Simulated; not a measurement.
# BeTeO3: what a guessed cell relaxes into, part 2 of 3

The task: take a trial cell of BeTeO3 to zero force and stress.

DFT PBE, scalar-relativistic, plane waves, PAW.

## 3. Coarse relaxation

input.yaml

```yaml
crystal:
  lattice:
    - [4.79374333, 0.0, 0.0]
    - [-2.39687166, 4.1515035, 0.0]
    - [0.0, 0.0, 3.72055931]
  atoms:
    - { symbol: Be, position: [0.0, 0.0, 0.0] }
    - { symbol: Te, position: [0.0, 0.0, 0.5] }
    - { symbol: O, position: [0.5, 0.0, 0.0] }
    - { symbol: O, position: [0.0, 0.5, 0.0] }
    - { symbol: O, position: [0.5, 0.5, 0.0] }
basis:
  ecutwfc: 420
kpoints:
  mp_grid: { grid: [6, 6, 6] }
hamiltonian:
  xc: pbe
scf:
  occupations: { method: gaussian, width: 0.1 }
  lower_state_search: "off"
output:
  forces: true
  stress: true
  eigenvalues: true
relax:
  adjacent_minimum: "off"
  f_tol: 0.04
  max_steps: 70
  cell: { stress_tol: 0.4 }
```

Run with:

```console
$ dft run input.yaml --threads 1 --pin off --max-ram 2560MiB --backend cpu --events-out ev --progress --plain --runs-dir out
```

Log:

```text
Warning: RAYON_NUM_THREADS=1 ignored (pool sized by the plan → 1); use --threads N
Engine: dft, aarch64-unknown-linux-gnu
Pseudopotentials: kind: paw
Pseudopotential: Be, paw, valence charge 2, recommended cutoff 420 eV (normal), Be.paw
Pseudopotential: Te, paw, valence charge 16, recommended cutoff 420 eV (normal), Te.paw
Pseudopotential: O, paw, valence charge 6, recommended cutoff 420 eV (normal), O.paw
Functional definition: PBE
  parameter kappa = 0.804
  parameter beta = 0.06672455060314922
  exchange = pbe_x(kappa = kappa, mu = beta*pi^2/3)
  correlation = pbe_c(beta = beta)
Crystal: 5 atoms, lattice volume = 74.044 Å³
Basis set: ecut = 420 eV, 1441 PW (Γ), exchange–correlation on 72×72×50 points (8 copies of the dense FFT grid, shifted against one another)
Bands: 23, of which v1, the nominal top of the filled ones, is band 18 counted from 1 (17 counted from 0)
Symmetry: 24 space group operations
Space group: P6/mmm (ITA 191), of the structure as read, at distance tolerance 4.2e-5 Å
k-points: 28 of 216
Non-local potential: Be, projectors of the file, l = 0: 2, l = 1: 2, l = 2: 1
Non-local potential: Te, projectors of the file, l = 0: 2, l = 1: 2, l = 2: 2, l = 3: 2
Non-local potential: O, projectors of the file, l = 0: 2, l = 1: 2, l = 2: 1
PAW form: soft (Blöchl's): semilocal exchange-correlation on the pseudo side does not see the compensation charge
PAW one-centre angular grid: Be, 110 points (default); XC on 64 Gauss nodes
PAW one-centre angular grid: Te, 590 points (default); XC on 64 Gauss nodes
PAW one-centre angular grid: O, 110 points (default); XC on 64 Gauss nodes
Initial density: superposition of atomic densities (neutral atoms: chi_scale 0, normalization atom), corrected by the library's trained network
Initial wavefunctions: pseudopotential atomic-orbital guess
Functional: x = pbe(κ = 0.804, μ = 0.2195149727645171), c = pbe(β = 0.06672455060314922)
SCF iter   1: F=—  HF=-8759.369142 eV  |F-HF|=—  |Δ(HF+E_count)|=         —  Δρ=1.93e-2  dr2=7.81e-2  ethr=1.77e-3  ⟨swp⟩=7.1  Hψ=3293  notcnv=0
preconditioner: auto → LDOS  [metal: Δε(μ)=0.039 eV  Ē_g=9.210 eV  σ=0.100 eV  W_gap=0.21  n_scr=20 (ndim 8)  ℏωp=22.0 eV  f_vac=0.067  D(μ)=2.80/eV (n_scr^D=20)  β→1.0]
SCF iter   2: F=—  HF=-8759.349294 eV  |F-HF|=—  |Δ(HF+E_count)|=   1.98e-2  Δρ=5.99e-3  dr2=1.22e-2  ethr=2.17e-4  ⟨swp⟩=2.0  Hψ=1317  notcnv=0
SCF iter   3: F=—  HF=-8759.346948 eV  |F-HF|=—  |Δ(HF+E_count)|=   2.35e-3  Δρ=6.18e-4  dr2=4.10e-4  ethr=3.40e-5  ⟨swp⟩=1.4  Hψ=751  notcnv=0
SCF iter   4: F=—  HF=-8759.346918 eV  |F-HF|=—  |Δ(HF+E_count)|=   3.06e-5  Δρ=2.17e-4  dr2=1.19e-5  ethr=1.14e-6  ⟨swp⟩=2.2  Hψ=829  notcnv=0
SCF iter   5: F=—  HF=-8759.346857 eV  |F-HF|=—  |Δ(HF+E_count)|=   6.05e-5  Δρ=2.89e-5  dr2=3.50e-7  ethr=3.30e-8  ⟨swp⟩=2.4  Hψ=1097  notcnv=0
SCF iter   6: F=-8759.346857 eV  HF=-8759.346857 eV  |F-HF|=2.19e-8  |Δ(HF+E_count)|=   3.32e-7  Δρ=6.33e-6  dr2=4.73e-8  ethr=2.78e-10  ⟨swp⟩=6.7  Hψ=3099  notcnv=0
SCF 1 converged in 6 iterations: F = -8759.346857 eV  dr2 = 4.73e-8
relax step   1: F+E_penalty+E_count = -8759.34685747 eV  Δ(F+E_penalty+E_count) = +0.000e0 eV  max|allowed force component| = 3.583e-30 eV/Å  Δτ_max = 0.0000 Å  P = +8.801 GPa  Ω = 74.044 Å³  (6 SCF iters, dr2 threshold 1.00e-7 eV, accepted)
Crystal: 5 atoms, lattice volume = 74.413 Å³
Basis set: ecut = 420 eV, 1447 PW (Γ), exchange–correlation on 72×72×50 points (8 copies of the dense FFT grid, shifted against one another)
Initial density: handed on by an earlier stage of this run
Initial wavefunctions: those handed on with the density
iter 1 solved again at ethr=2.10e-4 eV; its pass at ethr=3.10e-3 eV (dr2=7.58e-2 eV) is discarded
SCF iter   1: F=—  HF=-8760.876366 eV  |F-HF|=—  |Δ(HF+E_count)|=         —  Δρ=9.72e-3  dr2=7.84e-2  ethr=2.10e-4  ⟨swp⟩=1.3  Hψ=3798  notcnv=0
preconditioner: auto → LDOS  [metal: Δε(μ)=0.048 eV  Ē_g=9.339 eV  σ=0.100 eV  W_gap=0.26  n_scr=20 (ndim 8)  ℏωp=21.9 eV  f_vac=0.064  D(μ)=2.56/eV (n_scr^D=20)  β→1.0]
SCF iter   2: F=—  HF=-8760.850827 eV  |F-HF|=—  |Δ(HF+E_count)|=   2.55e-2  Δρ=3.79e-3  dr2=1.07e-2  ethr=2.10e-4  ⟨swp⟩=2.8  Hψ=1095  notcnv=0
SCF iter   3: F=—  HF=-8760.848375 eV  |F-HF|=—  |Δ(HF+E_count)|=   2.45e-3  Δρ=3.46e-4  dr2=7.15e-5  ethr=2.98e-5  ⟨swp⟩=2.4  Hψ=1211  notcnv=0
SCF iter   4: F=—  HF=-8760.848576 eV  |F-HF|=—  |Δ(HF+E_count)|=   2.01e-4  Δρ=1.08e-4  dr2=4.22e-6  ethr=1.99e-7  ⟨swp⟩=2.0  Hψ=1146  notcnv=0
SCF iter   5: F=—  HF=-8760.848577 eV  |F-HF|=—  |Δ(HF+E_count)|=   1.13e-6  Δρ=3.15e-5  dr2=9.91e-7  ethr=1.39e-9  ⟨swp⟩=7.8  Hψ=3277  notcnv=0
SCF iter   6: F=-8760.848577 eV  HF=-8760.848577 eV  |F-HF|=1.84e-8  |Δ(HF+E_count)|=   1.36e-7  Δρ=6.23e-6  dr2=1.80e-8  ethr=1.39e-9  ⟨swp⟩=5.0  Hψ=2551  notcnv=0
SCF 2 converged in 6 iterations: F = -8760.848577 eV  dr2 = 1.80e-8
relax step   2: F+E_penalty+E_count = -8760.84857743 eV  Δ(F+E_penalty+E_count) = -1.502e0 eV  max|allowed force component| = 1.730e-29 eV/Å  Δτ_max = 0.0000 Å  P = +2.605 GPa  Ω = 74.413 Å³  energy of the carried Pulay correction = -3.670e-3 eV  (6 SCF iters, dr2 threshold 5.00e-7 eV, accepted)
Crystal: 5 atoms, lattice volume = 71.579 Å³
Basis set: ecut = 420 eV, 1387 PW (Γ), exchange–correlation on 72×72×50 points (8 copies of the dense FFT grid, shifted against one another)
iter 1 solved again at ethr=3.38e-4 eV; its pass at ethr=3.10e-3 eV (dr2=1.22e-1 eV) is discarded
SCF iter   1: F=—  HF=-8762.174149 eV  |F-HF|=—  |Δ(HF+E_count)|=         —  Δρ=1.01e-2  dr2=1.24e-1  ethr=3.38e-4  ⟨swp⟩=1.0  Hψ=3924  notcnv=0
preconditioner: auto → LDOS  [metal: Δε(μ)=0.041 eV  Ē_g=9.565 eV  σ=0.100 eV  W_gap=0.23  n_scr=20 (ndim 8)  ℏωp=22.4 eV  f_vac=0.048  D(μ)=4.97/eV (n_scr^D=58)  β→1.0]
SCF iter   2: F=—  HF=-8762.146311 eV  |F-HF|=—  |Δ(HF+E_count)|=   2.78e-2  Δρ=3.91e-3  dr2=1.41e-2  ethr=3.38e-4  ⟨swp⟩=2.2  Hψ=1065  notcnv=0
SCF iter   3: F=—  HF=-8762.146284 eV  |F-HF|=—  |Δ(HF+E_count)|=   2.78e-5  Δρ=1.23e-3  dr2=1.96e-3  ethr=3.91e-5  ⟨swp⟩=2.7  Hψ=1136  notcnv=0
SCF iter   4: F=—  HF=-8762.146015 eV  |F-HF|=—  |Δ(HF+E_count)|=   2.68e-4  Δρ=2.94e-4  dr2=2.68e-5  ethr=5.43e-6  ⟨swp⟩=2.0  Hψ=1119  notcnv=0
SCF iter   5: F=—  HF=-8762.146634 eV  |F-HF|=—  |Δ(HF+E_count)|=   6.18e-4  Δρ=9.15e-5  dr2=8.36e-6  ethr=7.43e-8  ⟨swp⟩=2.0  Hψ=1158  notcnv=0
SCF iter   6: F=-8762.146635 eV  HF=-8762.146635 eV  |F-HF|=3.22e-8  |Δ(HF+E_count)|=   1.03e-6  Δρ=8.96e-6  dr2=4.36e-8  ethr=1.39e-9  ⟨swp⟩=4.5  Hψ=3171  notcnv=0
SCF 3 converged in 6 iterations: F = -8762.146635 eV  dr2 = 4.36e-8
relax step   3: F+E_penalty+E_count = -8762.14663478 eV  Δ(F+E_penalty+E_count) = -1.298e0 eV  max|allowed force component| = 2.866e-30 eV/Å  Δτ_max = 0.0000 Å  P = +0.382 GPa  Ω = 71.579 Å³  energy of the carried Pulay correction = +2.619e-3 eV  (6 SCF iters, dr2 threshold 5.00e-7 eV, accepted)
[... from here on, the SCF cycles and remarks between the steps are left out ...]
relax step   4: F+E_penalty+E_count = -8763.08370550 eV  Δ(F+E_penalty+E_count) = -9.371e-1 eV  max|allowed force component| = 1.288e-29 eV/Å  Δτ_max = 0.0000 Å  P = +1.185 GPa  Ω = 67.432 Å³  energy of the carried Pulay correction = +1.367e-2 eV  (7 SCF iters, dr2 threshold 5.00e-7 eV, accepted)
relax step   5: F+E_penalty+E_count = -8763.54949100 eV  Δ(F+E_penalty+E_count) = -4.658e-1 eV  max|allowed force component| = 3.008e-29 eV/Å  Δτ_max = 0.0000 Å  P = +1.941 GPa  Ω = 64.694 Å³  energy of the carried Pulay correction = +2.063e-2 eV  (7 SCF iters, dr2 threshold 5.00e-7 eV, accepted)
relax step   6: F+E_penalty+E_count = -8763.74356634 eV  Δ(F+E_penalty+E_count) = -1.941e-1 eV  max|allowed force component| = 9.992e-30 eV/Å  Δτ_max = 0.0000 Å  P = +0.968 GPa  Ω = 63.591 Å³  energy of the carried Pulay correction = +2.202e-2 eV  (8 SCF iters, dr2 threshold 5.00e-7 eV, accepted)
relax step   7: F+E_penalty+E_count = -8763.76554686 eV  Δ(F+E_penalty+E_count) = -2.198e-2 eV  max|allowed force component| = 5.838e-30 eV/Å  Δτ_max = 0.0000 Å  P = +1.057 GPa  Ω = 62.405 Å³  energy of the carried Pulay correction = +2.417e-2 eV  (7 SCF iters, dr2 threshold 5.00e-7 eV, accepted)
relax step   8: F+E_penalty+E_count = -8763.77034011 eV  Δ(F+E_penalty+E_count) = -4.793e-3 eV  max|allowed force component| = 7.520e-30 eV/Å  Δτ_max = 0.0000 Å  P = -1.619 GPa  Ω = 64.054 Å³  energy of the carried Pulay correction = +1.865e-2 eV  (6 SCF iters, dr2 threshold 5.00e-7 eV, accepted)
relax step   9: F+E_penalty+E_count = -8763.77726679 eV  Δ(F+E_penalty+E_count) = -6.927e-3 eV  max|allowed force component| = 1.362e-29 eV/Å  Δτ_max = 0.0000 Å  P = +0.046 GPa  Ω = 63.254 Å³  energy of the carried Pulay correction = +2.174e-2 eV  (6 SCF iters, dr2 threshold 5.00e-7 eV, accepted)
relax step  10: F+E_penalty+E_count = -8764.25982043 eV  Δ(F+E_penalty+E_count) = -4.826e-1 eV  max|allowed force component| = 8.625e-30 eV/Å  Δτ_max = 0.0000 Å  P = +6.272 GPa  Ω = 63.254 Å³  stress off target by 1.82e1 GPa  SCF on the basis re-selected at this cell (its energy is not comparable with the rows above)  (7 SCF iters)
relax step  11: F+E_penalty+E_count = -8764.49184612 eV  Δ(F+E_penalty+E_count) = -2.320e-1 eV  max|allowed force component| = 1.452e-29 eV/Å  Δτ_max = 0.0000 Å  P = +4.708 GPa  Ω = 64.339 Å³  energy of the carried Pulay correction = -7.296e-3 eV  (7 SCF iters, dr2 threshold 5.00e-7 eV, accepted)
relax step  12: F+E_penalty+E_count = -8764.63439601 eV  Δ(F+E_penalty+E_count) = -1.425e-1 eV  max|allowed force component| = 3.760e-30 eV/Å  Δτ_max = 0.0000 Å  P = +2.736 GPa  Ω = 65.896 Å³  energy of the carried Pulay correction = -1.586e-2 eV  (6 SCF iters, dr2 threshold 5.00e-7 eV, accepted)
relax step  13: F+E_penalty+E_count = -8764.69711149 eV  Δ(F+E_penalty+E_count) = -6.272e-2 eV  max|allowed force component| = 2.794e-29 eV/Å  Δτ_max = 0.0000 Å  P = +0.804 GPa  Ω = 67.566 Å³  energy of the carried Pulay correction = -2.466e-2 eV  (6 SCF iters, dr2 threshold 5.00e-7 eV, accepted)
relax step  14: F+E_penalty+E_count = -8764.70254625 eV  Δ(F+E_penalty+E_count) = -5.435e-3 eV  max|allowed force component| = 4.615e-30 eV/Å  Δτ_max = 0.0000 Å  P = -0.122 GPa  Ω = 68.410 Å³  energy of the carried Pulay correction = -2.924e-2 eV  (6 SCF iters, dr2 threshold 5.00e-7 eV, accepted)
relax step  15: F+E_penalty+E_count = -8764.82269809 eV  Δ(F+E_penalty+E_count) = -1.202e-1 eV  max|allowed force component| = 1.157e-30 eV/Å  Δτ_max = 0.0000 Å  P = +1.822 GPa  Ω = 68.410 Å³  stress off target by 4.87e0 GPa  SCF on the basis re-selected at this cell (its energy is not comparable with the rows above)  (6 SCF iters)
relax step  16: F+E_penalty+E_count = -8764.86788340 eV  Δ(F+E_penalty+E_count) = -4.519e-2 eV  max|allowed force component| = 9.879e-29 eV/Å  Δτ_max = 0.0000 Å  P = +1.191 GPa  Ω = 69.972 Å³  energy of the carried Pulay correction = -8.222e-3 eV  (7 SCF iters, dr2 threshold 5.00e-7 eV, accepted)
relax step  17: F+E_penalty+E_count = -8764.87374589 eV  Δ(F+E_penalty+E_count) = -5.862e-3 eV  max|allowed force component| = 7.573e-30 eV/Å  Δτ_max = 0.0000 Å  P = -0.815 GPa  Ω = 72.522 Å³  energy of the carried Pulay correction = -2.172e-2 eV  (6 SCF iters, dr2 threshold 5.00e-7 eV, accepted)
relax step  18: F+E_penalty+E_count = -8764.86510926 eV  Δ(F+E_penalty+E_count) = +8.637e-3 eV  max|allowed force component| = 2.105e-30 eV/Å  Δτ_max = 0.0000 Å  P = +1.593 GPa  Ω = 71.817 Å³  energy of the carried Pulay correction = -2.117e-2 eV  (8 SCF iters, dr2 threshold 5.00e-7 eV, rejected (line search))
relax step  19: F+E_penalty+E_count = -8764.87750270 eV  Δ(F+E_penalty+E_count) = -3.757e-3 eV  max|allowed force component| = 1.914e-29 eV/Å  Δτ_max = 0.0000 Å  P = +0.013 GPa  Ω = 72.295 Å³  energy of the carried Pulay correction = -2.168e-2 eV  (8 SCF iters, accepted)
relax step  20: F+E_penalty+E_count = -8764.91933122 eV  Δ(F+E_penalty+E_count) = -4.183e-2 eV  max|allowed force component| = 2.119e-29 eV/Å  Δτ_max = 0.0000 Å  P = +0.470 GPa  Ω = 72.295 Å³  stress off target by 1.46e0 GPa  SCF on the basis re-selected at this cell (its energy is not comparable with the rows above)  (6 SCF iters)
relax step  21: F+E_penalty+E_count = -8764.92339393 eV  Δ(F+E_penalty+E_count) = -4.063e-3 eV  max|allowed force component| = 2.643e-30 eV/Å  Δτ_max = 0.0000 Å  P = +0.257 GPa  Ω = 73.188 Å³  energy of the carried Pulay correction = -4.156e-3 eV  (6 SCF iters, dr2 threshold 5.00e-7 eV, accepted)
relax step  22: F+E_penalty+E_count = -8764.92160364 eV  Δ(F+E_penalty+E_count) = +1.790e-3 eV  max|allowed force component| = 6.942e-30 eV/Å  Δτ_max = 0.0000 Å  P = +0.058 GPa  Ω = 74.258 Å³  energy of the carried Pulay correction = -9.575e-3 eV  (6 SCF iters, dr2 threshold 5.00e-7 eV, accepted)
relax step  23: F+E_penalty+E_count = -8764.93456341 eV  Δ(F+E_penalty+E_count) = -1.296e-2 eV  max|allowed force component| = 6.020e-30 eV/Å  Δτ_max = 0.0000 Å  P = +0.182 GPa  Ω = 74.258 Å³  stress off target by 4.88e-1 GPa  SCF on the basis re-selected at this cell (its energy is not comparable with the rows above)  (6 SCF iters)
relax step  24: F+E_penalty+E_count = -8764.93302526 eV  Δ(F+E_penalty+E_count) = +1.538e-3 eV  max|allowed force component| = 1.722e-30 eV/Å  Δτ_max = 0.0000 Å  P = +0.058 GPa  Ω = 74.952 Å³  energy of the carried Pulay correction = -3.088e-3 eV  (6 SCF iters, dr2 threshold 5.00e-7 eV, accepted)
iter 1 solved again at ethr=2.97e-7 eV; its pass at ethr=3.10e-3 eV (dr2=1.07e-4 eV) is discarded
SCF iter   1: F=—  HF=-8764.936143 eV  |F-HF|=—  |Δ(HF+E_count)|=         —  Δρ=1.83e-4  dr2=2.11e-6  ethr=2.97e-7  ⟨swp⟩=2.9  Hψ=4738  notcnv=0
preconditioner: auto → Kerker (q_TF=auto, 2.414 Å⁻¹)  [metal: Δε(μ)=0.045 eV  Ē_g=10.665 eV  σ=0.100 eV  W_gap=0.25  n_scr=22 (ndim 8)  ℏωp=21.9 eV  f_vac=0.008  D(μ)=3.84/eV (n_scr^D=34)]
SCF iter   2: F=—  HF=-8764.936281 eV  |F-HF|=—  |Δ(HF+E_count)|=   1.38e-4  Δρ=9.03e-5  dr2=4.37e-7  ethr=5.86e-9  ⟨swp⟩=2.0  Hψ=894  notcnv=0
SCF iter   3: F=—  HF=-8764.936339 eV  |F-HF|=—  |Δ(HF+E_count)|=   5.80e-5  Δρ=1.80e-5  dr2=8.08e-8  ethr=1.21e-9  ⟨swp⟩=2.0  Hψ=994  notcnv=0
iter 4 did not close the SCF: its close was put off for the readings that it lacked (scf_convergence_deferred on its scf_iter line)
SCF iter   4: F=-8764.936341 eV  HF=-8764.936341 eV  |F-HF|=1.13e-8  |Δ(HF+E_count)|=   1.94e-6  Δρ=1.83e-6  dr2=1.73e-9  ethr=2.25e-10  ⟨swp⟩=2.0  Hψ=694  notcnv=0
iter 5 did not close the SCF: its close was put off for the readings that it lacked (scf_convergence_deferred on its scf_iter line)
SCF iter   5: F=-8764.936341 eV  HF=-8764.936341 eV  |F-HF|=9.46e-11  |Δ(HF+E_count)|=   1.18e-8  Δρ=3.64e-7  dr2=1.90e-10  ethr=4.80e-12  ⟨swp⟩=2.0  Hψ=899  notcnv=0
SCF iter   6: F=-8764.936341 eV  HF=-8764.936341 eV  |F-HF|=9.09e-12  |Δ(HF+E_count)|=  1.38e-10  Δρ=1.27e-7  dr2=2.42e-11  ethr=1.00e-12  ⟨swp⟩=2.4  Hψ=2049  notcnv=0
SCF 25 converged in 6 iterations: F = -8764.936341 eV  dr2 = 2.42e-11
relax step  25: F+E_penalty+E_count = -8764.93634072 eV  Δ(F+E_penalty+E_count) = -3.315e-3 eV  max|allowed force component| = 1.902e-30 eV/Å  Δτ_max = 0.0000 Å  P = +0.086 GPa  Ω = 74.952 Å³  stress off target by 2.22e-1 GPa  SCF on the basis re-selected at this cell (its energy is not comparable with the rows above)  (6 SCF iters)
basis re-selected at this cell: Δ(F+E_penalty+E_count) = -3.315e-3 eV, ΔP = +0.028 GPa vs the last step (what re-selecting the basis moved, of the pressure what is left beyond the Pulay correction that the steps carried, after the strain that the cell walked since its last selection, with what the two solves' SCF thresholds leave and, on support functions, any second-order correction that the steps lacked; it is no measure of the basis error at this ecutwfc). This SCF's stress stands 2.22e-1 GPa from its target on what of the cell is left free (relax.cell.stress_tol is 4.00e-1 GPa) and its largest allowed force component is 1.90e-30 eV/Å (relax.f_tol is 4.00e-2 eV/Å): within both
SCF converged after 6 iterations
Free energy (F): -8764.936341 eV
Harris-Foulkes:  -8764.936341 eV  (|F-HF|=9.09e-12)
Internal energy: -8764.917143 eV  (E = F + TS)
E sigma→0 (E₀):  -8764.926742 eV
Entropy (-TS):   -0.019198 eV (-3.840 meV/atom)
Fermi energy:    5.400992 eV
--- Per-component energies (eV) ---
  E_band       = -357.224443
  E_kinetic    = 711.102383
  E_local      = -2522.734018  (includes V_loc(G=0)·N_el)
  E_nonlocal   = -162.071233
  E_hartree    = 1249.587039
  E_xc         = -359.862110
  E_vxc        = -400.044836  (∫ρ·V_xc dr)
  E_paw        = -5190.949791  (= ΣΔE_a)
  E_vpaw       = -482.657206  (= ΣTr[D̂ρ^β])
  E_aug_tail   = 0.006302  (compensation charges beyond the density's cutoff)
  E_ewald      = -2489.995715
  E_smearing   = -0.019198  (= −TS)
  E_closure    = -0.000000  (closes the sum)
  Σ components = -8764.936341   (vs F -8764.936341, Δ=0.00e0)
--- Forces (eV/Å), atoms counted from 1 ---
  atom   1  Be     0.00000000     0.00000000     0.00000000
  atom   2  Te     0.00000000     0.00000000     0.00000000
  atom   3  O      0.00000000     0.00000000     0.00000000
  atom   4  O      0.00000000    -0.00000000     0.00000000
  atom   5  O      0.00000000     0.00000000     0.00000000
  max |Σ_I F_I| component: 2.10e-30 eV/Å
--- Stress (GPa, compression-positive) ---
        0.018656       0.000000       0.000000
       -0.000000       0.018656       0.000000
        0.000000       0.000000       0.221621
  P = ⅓ Tr σ = 0.0863 GPa (0.863 kbar)
--- Band table (eV; the first three rows and the last of 28) ---
  k-point 0: bands = ["-31.1831", "-31.1831", "-31.0128", "-31.0128", "-30.9635", "-16.4158", "-10.2077", "-10.2077", "-5.3337", "-3.3445", "-1.9355", "-1.9355", "-0.5028", "4.7131", "4.7131", "4.8272", "7.0371", "7.2435", "7.2435", "8.5960", "8.5960", "9.3505", "12.8343"]
  k-point 1: bands = ["-31.1831", "-31.1831", "-31.0128", "-31.0128", "-30.9635", "-16.4155", "-10.2077", "-10.2077", "-5.3623", "-3.3442", "-1.9346", "-1.9346", "-0.3519", "4.4927", "4.7113", "4.7113", "7.0376", "7.2328", "7.2328", "8.5950", "8.5950", "9.7098", "12.9089"]
  k-point 2: bands = ["-31.1831", "-31.1831", "-31.0128", "-31.0128", "-30.9635", "-16.4149", "-10.2077", "-10.2077", "-5.4173", "-3.3442", "-1.9331", "-1.9331", "-0.0090", "3.8524", "4.7091", "4.7091", "7.0377", "7.2117", "7.2117", "8.5933", "8.5933", "10.5059", "12.3537"]
  k-point 27: bands = ["-31.1786", "-31.1786", "-31.0146", "-31.0146", "-30.9587", "-14.1907", "-14.1907", "-10.9630", "-4.0947", "-0.3668", "0.5549", "0.5549", "1.9216", "1.9216", "4.0461", "4.0461", "4.1800", "4.7779", "4.7779", "5.2134", "6.9091", "10.6693", "12.7237"]
--- Relaxed structure (20 steps of the walk, 19 accepted, 5 SCFs on fresh bases) ---
  F+E_penalty+E_count = -8764.93634072 eV   max|allowed force component| = 1.902e-30 eV/Å   (the final SCF, on the basis selected at the relaxed cell)
  cell:  # Å, volume = 74.9516 Å³
    - [3.7734478415450137, -2.27233814308566e-9, 0.0]
    - [-1.886723918804604, 3.2679016917697075, 0.0]
    - [0.0, 0.0, 6.078179281309294]
  atoms:
    - { symbol: Be, position: [4.477752936206486e-35, 4.375748990871828e-35, 0.0] }
    - { symbol: Te, position: [6.845271719325254e-35, 7.093980790003836e-35, 0.5] }
    - { symbol: O, position: [0.5, 0.0, 0.0] }
    - { symbol: O, position: [0.0, 0.5, 0.0] }
    - { symbol: O, position: [0.5, 0.5, 0.0] }
```

Run time: 80 s. Hardware: 1 thread of Arm Neoverse V1, shared host; peak memory 0.36 GiB.

Step by step:

```csv
step,energy from step 1 (eV/cell),largest force component (eV/Å),pressure (GPa),volume (Å³)
1,0.0000,0.0000,8.80,74.04
2,-1.5017,0.0000,2.61,74.41
3,-2.7998,0.0000,0.38,71.58
4,-3.7368,0.0000,1.18,67.43
5,-4.2026,0.0000,1.94,64.69
6,-4.3967,0.0000,0.97,63.59
7,-4.4187,0.0000,1.06,62.40
8,-4.4235,0.0000,-1.62,64.05
9,-4.4304,0.0000,0.05,63.25
10,-4.9130,0.0000,6.27,63.25
11,-5.1450,0.0000,4.71,64.34
12,-5.2875,0.0000,2.74,65.90
13,-5.3503,0.0000,0.80,67.57
14,-5.3557,0.0000,-0.12,68.41
15,-5.4758,0.0000,1.82,68.41
16,-5.5210,0.0000,1.19,69.97
17,-5.5269,0.0000,-0.81,72.52
18,-5.5183,0.0000,1.59,71.82
19,-5.5306,0.0000,0.01,72.29
20,-5.5725,0.0000,0.47,72.29
21,-5.5765,0.0000,0.26,73.19
22,-5.5747,0.0000,0.06,74.26
23,-5.5877,0.0000,0.18,74.26
24,-5.5862,0.0000,0.06,74.95
25,-5.5895,0.0000,0.09,74.95
```

Step 1 is the start. Steps 10, 15, 20, 23, 25 each repeat the geometry before them on a plane-wave basis chosen anew, so the energy can jump there without any move. Step 18 was tried and not accepted. The walk judges its steps with a correction for the finite basis (Pulay term) that this column leaves out, so accepted steps can climb here and lower ones be refused.

|  | before | after | change |
| --- | --- | --- | --- |
| a (Å) | 4.794 | 3.773 | -21.3 % |
| b (Å) | 4.794 | 3.773 | -21.3 % |
| c (Å) | 3.721 | 6.078 | +63.4 % |
| volume (Å³/atom) | 14.81 | 14.99 | +1.2 % |
| shortest distance (Å) | 1.860 | 1.887 | +1.4 % |
| space group (0.01 Å) | P6/mmm | P6/mmm | same |

Forces and stress were held to the start's 24 operations: a distortion of lower symmetry was not tested.

[end of part 2 of 3]
